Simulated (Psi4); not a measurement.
**SnNH4Cl (SMILES [NH2][SnH2][Cl]): PBE0/def2-SVP (core potential)**

What is the energy change on altering one bond length of SnNH4Cl at PBE0/def2-SVP (core potential)? The job is set up through a Python script.

The calculation is run with Psi4 1.11.

22 further runs of the same task are left out: 20 that didn't finish, 2 set aside as unsound or not needed.

### 1 The system as given

SnNH4Cl: 7 atoms, total charge 0, spin state singlet. SMILES: `[NH2][SnH2][Cl]`. The coordinates come from a PBE0-D4/def2-TZVP relaxation. This is one conformer, not always the lowest.

Bond lengths: N1–Sn2 2.002 Å, Sn2–Cl3 2.335 Å, N1–H4 1.009 Å, N1–H5 1.009 Å, Sn2–H6 1.700 Å, Sn2–H7 1.700 Å. Angles: N1–Sn2–Cl3 106.6°, N1–Sn2–H6 110.9°, N1–Sn2–H7 110.9°, Cl3–Sn2–H6 105.3°, Cl3–Sn2–H7 105.3°, Sn2–N1–H4 116.4°, Sn2–N1–H5 116.4°, H6–Sn2–H7 117.0°, H4–N1–H5 109.9°.

### 2 The energy at PBE0/def2-SVP (core potential)

clh4nsn.py

```python
import psi4

psi4.set_memory('2200 MB')
psi4.set_num_threads(1)
psi4.set_output_file('output.dat', False)

mol = psi4.geometry("""
N     -0.972800    -0.020100    -0.835200
Sn     0.562300     0.041400     0.449100
Cl     0.846400    -2.133500     1.251000
H     -1.803500     0.485500    -0.566500
H     -0.756400     0.165200    -1.803000
H      0.172800     0.976800     1.814600
H      2.012400     0.416800    -0.355700
units angstrom
symmetry c1
no_reorient
no_com
""")

psi4.set_options({
    'puream': True,
    'e_convergence': 1e-09,
    'd_convergence': 1e-08,
    'scf_type': 'pk',
    'dft_radial_points': 99,
    'dft_spherical_points': 590,
})

energy_value, wavefunction = psi4.energy('pbe0/def2-SVP', molecule=mol, return_wfn=True)
psi4.oeprop(wavefunction, 'MULLIKEN_CHARGES', 'WIBERG_LOWDIN_INDICES', 'LOWDIN_CHARGES')
print(f'total energy {energy_value:.8f} hartree = {energy_value * 27.211386:.5f} eV')
```

The run is started by

```
$ python clh4nsn.py
```

output.dat:

```text
[...]
    !!!  WARNING: ECP capability is in beta. Please check occupations closely.  !!!
[...]
  Running in c1 symmetry.
[...]
  Nuclear repulsion =  186.923705781262044
[...]
  Multiplicity = 1
[...]
  Nalpha       = 25
  Nbeta        = 25
[...]
    Number of basis functions: 78
[...]
   @RKS iter   1:  -731.01338142119482   -1.24926e+00   9.80741e-03 ADIIS/DIIS
[...]
   @RKS iter  11:  -731.27801249920992   -5.91172e-12   8.13473e-09 DIIS
[...]
    Orbital Energies [Eh]
    ---------------------
    Doubly Occupied:
       1A   -101.645252     2A    -14.381003     3A     -9.496363
       4A     -7.235387     5A     -7.229085     6A     -7.229025
       7A     -5.171173     8A     -3.506384     9A     -3.503198
      10A     -3.502622    11A     -1.076545    12A     -1.072986
      13A     -1.070059    14A     -1.066581    15A     -1.065951
      16A     -0.847652    17A     -0.798789    18A     -0.535704
      19A     -0.498220    20A     -0.392578    21A     -0.365193
      22A     -0.362550    23A     -0.307419    24A     -0.302987
      25A     -0.271513
[...]
  @RKS Final Energy:  -731.27801249920992
   => Energetics <=
    Nuclear Repulsion Energy =            186.9237057812620435
    One-Electron Energy =               -1461.3836712632410126
    Two-Electron Energy =                 584.5525254152805701
    DFT Exchange-Correlation Energy =     -41.3705724325115156
    Empirical Dispersion Energy =           0.0000000000000000
    VV10 Nonlocal Energy =                  0.0000000000000000
    Total Energy =                       -731.2780124992099218
[...]
 Multipole Moments:
 ------------------------------------------------------------------------------------
     Multipole            Electronic (a.u.)      Nuclear  (a.u.)        Total (a.u.)
 ------------------------------------------------------------------------------------
 L = 1.  Multiply by 2.5417464519 to convert [e a0] to [Debye]
 Dipole X            :        -37.2043799           36.9915779           -0.2128020
 Dipole Y            :         64.5545194          -63.2209765            1.3335429
 Dipole Z            :        -46.6158330           46.0907981           -0.5250349
 Magnitude           :                                                    1.4488902
[...]
  Mulliken Charges: (a.u.)
   Center  Symbol    Alpha    Beta     Spin     Total
       1     N     3.72773  3.72773  0.00000 -0.45546
       2    SN    10.67079 10.67079  0.00000  0.65842
       3    CL     8.65689  8.65689  0.00000 -0.31379
       4     H     0.42980  0.42980  0.00000  0.14040
       5     H     0.42981  0.42981  0.00000  0.14037
       6     H     0.54249  0.54249  0.00000 -0.08498
       7     H     0.54248  0.54248  0.00000 -0.08496
   Total alpha = 25.00000, Total beta = 25.00000, Total charge =  0.00000
  Lowdin Charges: (a.u.)
[...]
```

The script printed:

```text
total energy -731.27801250 hartree = -19899.08827 eV
```

It took 9 s on 1 thread of Intel Xeon 6975P-C (Granite Rapids), shared host; peak memory 0.98 GiB.

### 3 The distorted shape: energy and forces at PBE0/def2-SVP (core potential)

clh4nsn.xyz

```xyz
7
ClH4NSn
N     -0.723573    -0.171790    -0.915816
Sn     0.811527    -0.110290     0.368484
Cl     1.095627    -2.285190     1.170384
H     -1.803500     0.485500    -0.566500
H     -0.507173     0.013510    -1.883616
H      0.422027     0.825110     1.733984
H      2.261627     0.265110    -0.436316
```

job.py

```python
import psi4

psi4.set_memory('2200 MB')
psi4.set_num_threads(1)
psi4.set_output_file('clh4nsn.out', False)

with open('clh4nsn.xyz') as f:
    atoms = ''.join(f.readlines()[2:])
mol = psi4.geometry('0 1\n' + atoms + 'symmetry c1\nno_reorient\nno_com')

psi4.set_options({
    'puream': True,
    'e_convergence': 1e-09,
    'd_convergence': 1e-08,
    'scf_type': 'pk',
    'dft_radial_points': 99,
    'dft_spherical_points': 590,
})

e_tot, wfn = psi4.gradient('pbe0/def2-SVP', return_wfn=True)
psi4.oeprop(wfn, 'LOWDIN_CHARGES', 'WIBERG_LOWDIN_INDICES', 'MULLIKEN_CHARGES', title='PBE0')
print('gradient / Eh bohr^-1')
print(e_tot.np.round(6))
print(f'energy = {wfn.energy():.10f} Eh')
```

The run is started by

```
$ python job.py
```

clh4nsn.out, shortened:

```text
[...]
  Running in c1 symmetry.
[...]
  Nuclear repulsion =  185.551511792678667
[...]
  Multiplicity = 1
[...]
  Nalpha       = 25
  Nbeta        = 25
[...]
    Number of basis functions: 78
[...]
   @RKS iter   1:  -730.94702633657027   -1.36818e+00   9.96176e-03 DIIS/ADIIS
[...]
   @RKS iter  12:  -731.23590736844449   -3.41061e-13   2.47472e-09 DIIS
[...]
  @RKS Final Energy:  -731.23590736844449
   => Energetics <=
    Nuclear Repulsion Energy =            185.5515117926786672
    One-Electron Energy =               -1458.7473188755368483
    Two-Electron Energy =                 583.2552283697777966
    DFT Exchange-Correlation Energy =     -41.2953286553640311
    Empirical Dispersion Energy =           0.0000000000000000
    VV10 Nonlocal Energy =                  0.0000000000000000
    Total Energy =                       -731.2359073684444866
[...]
 Multipole Moments:
 ------------------------------------------------------------------------------------
     Multipole            Electronic (a.u.)      Nuclear  (a.u.)        Total (a.u.)
 ------------------------------------------------------------------------------------
 L = 1.  Multiply by 2.5417464519 to convert [e a0] to [Debye]
 Dipole X            :        -60.3138735           60.0691458           -0.2447278
 Dipole Y            :         78.6154564          -77.2669517            1.3485046
 Dipole Z            :        -39.1362003           38.6260322           -0.5101680
 Magnitude           :                                                    1.4624048
[...]
  -Total Gradient:
     Atom            X                  Y                   Z
    ------   -----------------  -----------------  -----------------
       1        0.094552754173    -0.046173152669    -0.033972755170
       2       -0.001393777956    -0.006626900563    -0.003015834903
       3       -0.001045463107     0.007624027240    -0.002733586394
       4       -0.093362847587     0.053247513168     0.032087310859
       5        0.003331891504    -0.005667403656     0.008068912201
       6        0.000061603896    -0.001509203803    -0.001698653916
       7       -0.002141844960    -0.000915318301     0.001265866073
[...]
  Mulliken Charges: (a.u.)
   Center  Symbol    Alpha    Beta     Spin     Total
       1     N     3.76282  3.76282  0.00000 -0.52563
       2    SN    10.66644 10.66644  0.00000  0.66711
[...]
```

Standard output:

```text
gradient / Eh bohr^-1
[[ 9.4553e-02 -4.6173e-02 -3.3973e-02]
 [-1.3940e-03 -6.6270e-03 -3.0160e-03]
 [-1.0450e-03  7.6240e-03 -2.7340e-03]
 [-9.3363e-02  5.3248e-02  3.2087e-02]
 [ 3.3320e-03 -5.6670e-03  8.0690e-03]
 [ 6.2000e-05 -1.5090e-03 -1.6990e-03]
 [-2.1420e-03 -9.1500e-04  1.2660e-03]]
energy = -731.2359073684 Eh
```

It took 12 s on 1 thread of Intel Xeon 6975P-C (Granite Rapids), shared host; peak memory 0.98 GiB.

### 4 Summary of results

Level: PBE0/def2-SVP (core potential).

| quantity | value |
| --- | --- |
| first shape: total energy | -731.27801 Eh |
| first shape: dipole moment | 3.68 D |
| first shape: HOMO energy | -7.39 eV |
| first shape: LUMO energy | -0.09 eV |
| first shape: HOMO–LUMO gap | 7.30 eV |
| distorted shape: total energy | -731.23591 Eh |
| distorted shape: dipole moment | 3.72 D |
| distorted shape: HOMO energy | -7.29 eV |
| distorted shape: LUMO energy | -0.50 eV |
| distorted shape: HOMO–LUMO gap | 6.79 eV |
| distorted shape: largest force on an atom | 5.768 eV/Å |
| energy change with the N1–H4 bond stretched from 1.009 to 1.312 Å | 1.146 eV |

**Reading.** With the N1–H4 bond stretched from 1.009 to 1.312 Å the energy rises by 1.15 eV (111 kJ/mol). The first shape isn't relaxed at this level, so the change isn't measured from a minimum. Mulliken charges (distorted shape) run from -0.53 on N1 to +0.67 on Sn2; they depend strongly on the basis.
